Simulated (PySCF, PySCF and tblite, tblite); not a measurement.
**C6H5FO: conformers and averaged spectra**

Aim: find the conformers of C6H5FO (`Oc1ccccc1F`), weigh them, and average their properties.

Computed with tblite 0.8.0 (tight binding) and PySCF 2.14.0 (DFT, with response routines of our own); each step states its level. Atoms count from 0 throughout.

## 1. The molecule as given

13 atoms, charge 0, multiplicity 1; geometry from: MMFF94s geometry.

Bonds of the start (Å): C1–C2 1.37, C1–C6 1.39, C2–C3 1.40, C2–H9 1.09, C3–C4 1.41, C3–H10 1.08, C4–C5 1.39, C4–H11 1.09, C5–C6 1.40, C5–H12 1.08, C6–F7 1.34, O0–C1 1.37, O0–H8 0.97.

## 2. GFN2-xTB relaxation, conformer 1

Job settings and geometry (Å):

```
{"job": {"xc": "GFN2-xTB", "basis": "xTB", "kind": "relax"}, "charge": 0, "multiplicity": 1}
O      2.230900     1.115400    -0.091700
C      0.981200     0.544400    -0.050400
C     -0.123000     1.357200     0.028200
C     -1.404300     0.791500     0.068200
C     -1.549000    -0.609100     0.070200
C     -0.424600    -1.427300    -0.005800
C      0.842300    -0.841700    -0.058200
F      1.939400    -1.616600    -0.113700
H      2.875800     0.387400    -0.131400
H     -0.020600     2.439600     0.039900
H     -2.286800     1.418800     0.126400
H     -2.543800    -1.053400     0.105100
H     -0.522000    -2.505700    -0.004600
```

Started as:

```bash
> OMP_NUM_THREADS=1 python ens_run.py task.json out
```

This one command runs the whole study; its stages follow in the order run.

Log:

```text
step      E/eV     max force
  0    -657.95926    1.564
  1    -658.00833    0.711
  2    -658.02185    0.231
  3    -658.02686    0.199
  4    -658.02872    0.098
  5    -658.02926    0.070
  6    -658.02948    0.042
  7    -658.02972    0.048
  8    -658.02996    0.045
  9    -658.03011    0.035
 10    -658.03011    0.035
 11    -658.03016    0.028
 12    -658.03024    0.024
 13    -658.03028    0.021
 14    -658.03034    0.018
 15    -658.03038    0.017
 16    -658.03041    0.015
 17    -658.03044    0.014
 18    -658.03045    0.010
 19    -658.03047    0.008
 20    -658.03048    0.007
 21    -658.03048    0.005
 22    -658.03048    0.002
```

Relaxing gained 0.071 eV and moved the atoms by 0.02 Å on average (rms).

GFN2-xTB relaxation, conformer 2:

Job settings and geometry (Å):

```
{"job": {"xc": "GFN2-xTB", "basis": "xTB", "kind": "relax"}, "charge": 0, "multiplicity": 1}
O      2.405600     0.673600     0.094600
C      1.074600     0.324500     0.032300
C      0.712900    -1.025400     0.028800
C     -0.653300    -1.349000    -0.038100
C     -1.626500    -0.355900    -0.060100
C     -1.248500     0.986800    -0.053300
C      0.107900     1.320700     0.000300
F      0.465400     2.616300     0.023900
H      2.947300    -0.129200     0.117700
H      1.440500    -1.815700     0.058800
H     -0.956000    -2.403600    -0.044400
H     -2.682800    -0.621900    -0.108500
H     -1.991500     1.779300    -0.069600
```

Log:

```text
step      E/eV     max force
  0    -657.85948    1.639
  1    -657.90071    0.647
  2    -657.91369    0.346
  3    -657.92156    0.180
  4    -657.92329    0.078
  5    -657.92373    0.067
  6    -657.92399    0.048
  7    -657.92434    0.061
  8    -657.92456    0.039
  9    -657.92456    0.039
 10    -657.92463    0.029
 11    -657.92469    0.028
 12    -657.92474    0.023
 13    -657.92482    0.024
 14    -657.92486    0.018
 15    -657.92490    0.016
 16    -657.92493    0.019
 17    -657.92496    0.013
 18    -657.92498    0.010
 19    -657.92498    0.005
 20    -657.92498    0.004
```

Relaxing gained 0.066 eV and moved the atoms by 0.02 Å on average (rms).

## 3. DFT optimisation, start 1: PBE0-D3(BJ)/def2-SVP

Job settings and geometry (Å):

```
{"job": {"kind": "geom", "xc": "PBE0", "basis": "def2-SVP", "d3": "d3bj", "grid": 1, "maxiter": 40}, "charge": 0, "multiplicity": 1}
O      2.222541     1.110092    -0.092099
C      0.993121     0.544805    -0.041064
C     -0.109450     1.226526    -0.544587
C     -1.366133     0.652396    -0.494603
C     -1.550201    -0.605445     0.055067
C     -0.466260    -1.301685     0.562387
C      0.781309    -0.718959     0.506477
F      1.865657    -1.382883     0.997831
H      2.894779     0.416015    -0.133553
H      0.045625     2.204712    -0.970023
H     -2.210749     1.194971    -0.890231
H     -2.533556    -1.046730     0.090280
H     -0.573525    -2.282492     0.997297
```

Log:

```text
step      E/eV     max force
  0    -11047.04177   1.1319
  1    -11047.10251   1.0254
  2    -11047.11733   0.5265
  3    -11047.12534   0.9850
  4    -11047.13292   0.1868
  5    -11047.13613   0.1698
  6    -11047.13906   0.2930
  7    -11047.14000   0.0394
  8    -11047.14015   0.0078
```

It took 64 s on 1 thread of Arm Neoverse V1, shared host; peak memory 0.52 GiB.

Gain 0.098 eV; displacement 0.10 Å root mean square.

## 4. DFT optimisation, start 2: PBE0-D3(BJ)/def2-SVP

Job settings and geometry (Å):

```
{"job": {"kind": "geom", "xc": "PBE0", "basis": "def2-SVP", "d3": "d3bj", "grid": 1, "maxiter": 40}, "charge": 0, "multiplicity": 1}
O      2.392020     0.678928     0.093698
C      1.088890     0.309526     0.041987
C      0.622332    -0.888250     0.569914
C     -0.718399    -1.223570     0.493111
C     -1.619676    -0.367377    -0.112448
C     -1.176163     0.831861    -0.644813
C      0.161709     1.159271    -0.565300
F      0.582538     2.328628    -1.087941
H      2.956125    -0.103246     0.116201
H      1.324528    -1.560562     1.044521
H     -1.055102    -2.160153     0.910019
H     -2.664306    -0.627807    -0.173099
H     -1.853356     1.521371    -1.123197
```

Log:

```text
step      E/eV     max force
  0    -11046.93829   1.0795
  1    -11046.98063   1.2292
  2    -11046.97049   0.9566
  3    -11047.00012   0.1835
  4    -11047.00460   0.3072
  5    -11047.00880   0.4431
  6    -11047.01149   0.0520
  7    -11047.01227   0.0981
  8    -11047.01245   0.0250
  9    -11047.01247   0.0105
```

Wall time 71 s (1 thread of Arm Neoverse V1, shared host); peak memory 0.52 GiB.

Gain 0.074 eV; displacement 0.10 Å root mean square.

## 5. Shieldings, conformer 1: PBE0/pcSseg-1

Job settings and geometry (Å):

```
{"job": {"xc": "PBE0", "basis": "pcSseg-1", "kind": "nmr", "pop": true}, "charge": 0, "multiplicity": 1}
O      2.234470     1.066998    -0.193920
C      1.002870     0.532966    -0.111174
C     -0.110286     1.228656    -0.583220
C     -1.380892     0.663157    -0.487746
C     -1.559012    -0.599214     0.076981
C     -0.453029    -1.306127     0.552070
C      0.801227    -0.732708     0.451033
F      1.895719    -1.376770     0.895618
H      2.862488     0.433330     0.176051
H      0.045138     2.215771    -1.022774
H     -2.243087     1.220103    -0.861006
H     -2.555732    -1.038064     0.150260
H     -0.546716    -2.296775     1.001005
```

Log:

```text
coarse grid: 11792 points
cycle   1  E = -406.0652889633  dE =  1.483e+00  |g| = 6.930e-01  |ddm| = 3.616e+00
cycle   2  E = -405.9739692208  dE =  9.132e-02  |g| = 9.876e-01  |ddm| = 1.320e+00
cycle   3  E = -406.1514424513  dE = -1.775e-01  |g| = 1.138e-01  |ddm| = 8.609e-01
cycle   4  E = -406.1543894722  dE = -2.947e-03  |g| = 3.897e-02  |ddm| = 1.396e-01
cycle   5  E = -406.1547304122  dE = -3.409e-04  |g| = 1.414e-02  |ddm| = 4.741e-02
cycle   6  E = -406.1547772443  dE = -4.683e-05  |g| = 3.973e-03  |ddm| = 1.597e-02
cycle   7  E = -406.1547811686  dE = -3.924e-06  |g| = 8.762e-04  |ddm| = 3.794e-03
final grid: 116920 points
cycle   8  E = -406.2175044434  dE = -2.464e-05  |g| = 9.243e-03  |ddm| = 3.569e-02
cycle   9  E = -406.2174835666  dE =  2.088e-05  |g| = 1.404e-02  |ddm| = 1.873e-02
cycle  10  E = -406.2175222483  dE = -3.868e-05  |g| = 1.122e-03  |ddm| = 1.154e-02
cycle  11  E = -406.2175225146  dE = -2.663e-07  |g| = 2.540e-04  |ddm| = 1.245e-03
cycle  12  E = -406.2175225253  dE = -1.067e-08  |g| = 1.473e-04  |ddm| = 3.546e-04
cycle  13  E = -406.2175225310  dE = -5.724e-09  |g| = 2.101e-05  |ddm| = 1.461e-04
cycle  14  E = -406.2175225311  dE = -9.561e-11  |g| = 7.090e-06  |ddm| = 2.200e-05
converged SCF energy = -406.2175225311

GIAO shielding tensors (ppm)
atom      isotropic    diamagn.    paramagn.     s11        s22        s33       span
  0 O      236.270     386.206    -149.936    188.472    220.850    299.488    111.016
  1 C       33.796     254.581    -220.785    -34.903     12.474    123.818    158.721
  2 C       63.423     253.402    -189.979    -21.672     47.497    164.444    186.116
  3 C       53.919     253.453    -199.534    -53.619     40.875    174.500    228.119
  4 C       60.510     254.244    -193.734    -40.087     48.389    173.228    213.315
  5 C       64.483     257.083    -192.600    -20.985     48.544    165.889    186.874
  6 C       27.612     253.269    -225.657    -36.320     31.134     88.022    124.342
  7 F      335.749     476.228    -140.479    274.954    311.152    421.141    146.188
  8 H       26.546      31.575      -5.028     16.103     27.924     35.612     19.509
  9 H       24.138      29.622      -5.484     20.518     24.509     27.388      6.870
 10 H       24.092      29.824      -5.732     20.759     25.094     26.422      5.663
 11 H       24.384      29.989      -5.605     20.922     25.785     26.445      5.523
 12 H       24.104      29.866      -5.762     20.690     24.568     27.055      6.365
```

It took 16 s on 1 thread of Arm Neoverse V1, shared host; peak memory 0.91 GiB.

This run: HOMO -6.71 eV, LUMO -0.37 eV; dipole 0.71 D.

## 6. Single-point energy, conformer 1: PBE0/def2-TZVP

Changed since step 5:

```diff
@@ -1,2 +1,2 @@
-{"job": {"xc": "PBE0", "basis": "pcSseg-1", "kind": "nmr", "pop": true}, "charge": 0, "multiplicity": 1}
+{"job": {"xc": "PBE0", "basis": "def2-TZVP", "kind": "sp"}, "charge": 0, "multiplicity": 1}
 O      2.234470     1.066998    -0.193920
```

Log:

```text
coarse grid: 11792 points
cycle   1  E = -406.3360950326  dE =  1.477e+00  |g| = 7.186e-01  |ddm| = 5.520e+00
cycle   2  E = -406.2361310540  dE =  9.996e-02  |g| = 1.034e+00  |ddm| = 2.724e+00
cycle   3  E = -406.4268221279  dE = -1.907e-01  |g| = 1.226e-01  |ddm| = 1.955e+00
cycle   4  E = -406.4300796343  dE = -3.258e-03  |g| = 4.684e-02  |ddm| = 1.595e-01
cycle   5  E = -406.4305897865  dE = -5.102e-04  |g| = 1.417e-02  |ddm| = 5.731e-02
cycle   6  E = -406.4306343116  dE = -4.453e-05  |g| = 4.813e-03  |ddm| = 1.593e-02
cycle   7  E = -406.4306401925  dE = -5.881e-06  |g| = 7.608e-04  |ddm| = 4.885e-03
final grid: 116920 points
cycle   8  E = -406.4188251035  dE = -6.147e-05  |g| = 8.393e-03  |ddm| = 8.157e-02
cycle   9  E = -406.4188089562  dE =  1.615e-05  |g| = 1.231e-02  |ddm| = 1.999e-02
cycle  10  E = -406.4188394700  dE = -3.051e-05  |g| = 1.325e-03  |ddm| = 1.595e-02
cycle  11  E = -406.4188397821  dE = -3.121e-07  |g| = 3.687e-04  |ddm| = 2.724e-03
cycle  12  E = -406.4188398095  dE = -2.742e-08  |g| = 1.623e-04  |ddm| = 4.666e-04
cycle  13  E = -406.4188398162  dE = -6.730e-09  |g| = 4.046e-05  |ddm| = 1.463e-04
cycle  14  E = -406.4188398166  dE = -3.882e-10  |g| = 5.861e-06  |ddm| = 3.240e-05
converged SCF energy = -406.4188398166
```

It took 21 s on 1 thread of Arm Neoverse V1, shared host; peak memory 0.96 GiB.

Key values: HOMO -6.65 eV, LUMO -0.36 eV; dipole 0.65 D.

## 7. Shieldings, conformer 2: PBE0/pcSseg-1

Job settings and geometry (Å):

```
{"job": {"xc": "PBE0", "basis": "pcSseg-1", "kind": "nmr", "pop": false}, "charge": 0, "multiplicity": 1}
O      2.395026     0.664735    -0.029452
C      1.102888     0.287270    -0.024554
C      0.640048    -0.912830     0.517699
C     -0.717128    -1.235809     0.485818
C     -1.631842    -0.359994    -0.090828
C     -1.182029     0.844016    -0.636815
C      0.165918     1.158420    -0.600994
F      0.599559     2.304621    -1.118613
H      2.924569    -0.021652     0.389265
H      1.360114    -1.601054     0.971504
H     -1.054202    -2.180513     0.917602
H     -2.694821    -0.606453    -0.119231
H     -1.866960     1.557863    -1.098747
```

Log:

```text
coarse grid: 11792 points
cycle   1  E = -406.0606821951  dE =  1.494e+00  |g| = 6.923e-01  |ddm| = 3.604e+00
cycle   2  E = -405.9865238698  dE =  7.416e-02  |g| = 9.566e-01  |ddm| = 1.450e+00
cycle   3  E = -406.1477294231  dE = -1.612e-01  |g| = 1.086e-01  |ddm| = 8.516e-01
cycle   4  E = -406.1503077292  dE = -2.578e-03  |g| = 3.580e-02  |ddm| = 1.264e-01
cycle   5  E = -406.1505965721  dE = -2.888e-04  |g| = 1.303e-02  |ddm| = 4.430e-02
cycle   6  E = -406.1506346493  dE = -3.808e-05  |g| = 4.627e-03  |ddm| = 1.628e-02
cycle   7  E = -406.1506399573  dE = -5.308e-06  |g| = 8.784e-04  |ddm| = 4.737e-03
final grid: 116920 points
cycle   8  E = -406.2128618831  dE = -2.491e-05  |g| = 9.101e-03  |ddm| = 3.507e-02
cycle   9  E = -406.2128410081  dE =  2.088e-05  |g| = 1.390e-02  |ddm| = 1.899e-02
cycle  10  E = -406.2128793383  dE = -3.833e-05  |g| = 1.266e-03  |ddm| = 1.209e-02
cycle  11  E = -406.2128796831  dE = -3.448e-07  |g| = 2.743e-04  |ddm| = 1.475e-03
cycle  12  E = -406.2128796959  dE = -1.283e-08  |g| = 1.581e-04  |ddm| = 3.848e-04
cycle  13  E = -406.2128797025  dE = -6.613e-09  |g| = 1.962e-05  |ddm| = 1.528e-04
cycle  14  E = -406.2128797026  dE = -8.242e-11  |g| = 4.405e-06  |ddm| = 1.916e-05
converged SCF energy = -406.2128797026

GIAO shielding tensors (ppm)
atom      isotropic    diamagn.    paramagn.     s11        s22        s33       span
  0 O      226.442     384.847    -158.405    185.463    241.549    252.314     66.852
  1 C       33.840     255.502    -221.662    -34.612     12.734    123.398    158.011
  2 C       65.577     257.928    -192.350    -19.088     62.752    153.068    172.157
  3 C       55.781     253.557    -197.776    -50.596     44.169    173.769    224.366
  4 C       59.441     254.230    -194.789    -42.980     48.019    173.283    216.264
  5 C       61.691     256.986    -195.296    -25.707     47.039    163.740    189.446
  6 C       26.502     248.380    -221.878    -39.206     28.694     90.018    129.224
  7 F      314.737     472.800    -158.063    245.062    280.919    418.230    173.168
  8 H       27.667      30.911      -3.244     19.603     26.012     37.387     17.784
  9 H       24.653      31.611      -6.959     21.126     24.977     27.855      6.730
 10 H       24.252      30.139      -5.888     20.901     25.298     26.556      5.654
 11 H       24.351      29.957      -5.605     20.998     25.637     26.419      5.422
 12 H       24.107      29.458      -5.351     20.809     24.420     27.090      6.281
```

It took 16 s on 1 thread of Arm Neoverse V1, shared host; peak memory 0.89 GiB.

Key values: HOMO -6.66 eV, LUMO -0.35 eV; dipole 2.60 D.

## 8. Single-point energy, conformer 2: PBE0/def2-TZVP

Changed since step 7:

```diff
@@ -1,2 +1,2 @@
-{"job": {"xc": "PBE0", "basis": "pcSseg-1", "kind": "nmr", "pop": false}, "charge": 0, "multiplicity": 1}
+{"job": {"xc": "PBE0", "basis": "def2-TZVP", "kind": "sp"}, "charge": 0, "multiplicity": 1}
 O      2.395026     0.664735    -0.029452
```

Log:

```text
coarse grid: 11792 points
cycle   1  E = -406.3320249628  dE =  1.488e+00  |g| = 7.189e-01  |ddm| = 5.227e+00
cycle   2  E = -406.2497421437  dE =  8.228e-02  |g| = 1.003e+00  |ddm| = 2.359e+00
cycle   3  E = -406.4242126870  dE = -1.745e-01  |g| = 1.148e-01  |ddm| = 1.437e+00
cycle   4  E = -406.4269098229  dE = -2.697e-03  |g| = 4.277e-02  |ddm| = 1.787e-01
cycle   5  E = -406.4273441494  dE = -4.343e-04  |g| = 1.152e-02  |ddm| = 5.509e-02
cycle   6  E = -406.4273692264  dE = -2.508e-05  |g| = 5.702e-03  |ddm| = 1.475e-02
cycle   7  E = -406.4273774255  dE = -8.199e-06  |g| = 7.374e-04  |ddm| = 5.816e-03
final grid: 116920 points
cycle   8  E = -406.4147100161  dE = -6.049e-05  |g| = 8.224e-03  |ddm| = 9.234e-02
cycle   9  E = -406.4146939126  dE =  1.610e-05  |g| = 1.210e-02  |ddm| = 1.654e-02
cycle  10  E = -406.4147240579  dE = -3.015e-05  |g| = 1.475e-03  |ddm| = 1.150e-02
cycle  11  E = -406.4147244660  dE = -4.081e-07  |g| = 3.934e-04  |ddm| = 3.316e-03
cycle  12  E = -406.4147244971  dE = -3.113e-08  |g| = 1.818e-04  |ddm| = 6.095e-04
cycle  13  E = -406.4147245055  dE = -8.395e-09  |g| = 3.817e-05  |ddm| = 1.546e-04
cycle  14  E = -406.4147245059  dE = -3.295e-10  |g| = 4.455e-06  |ddm| = 3.296e-05
converged SCF energy = -406.4147245059
```

Run time: 21 s. Hardware: 1 thread of Arm Neoverse V1, shared host; peak memory 0.96 GiB.

This run: HOMO -6.61 eV, LUMO -0.35 eV; dipole 2.52 D.

[end of part 1 of 4]
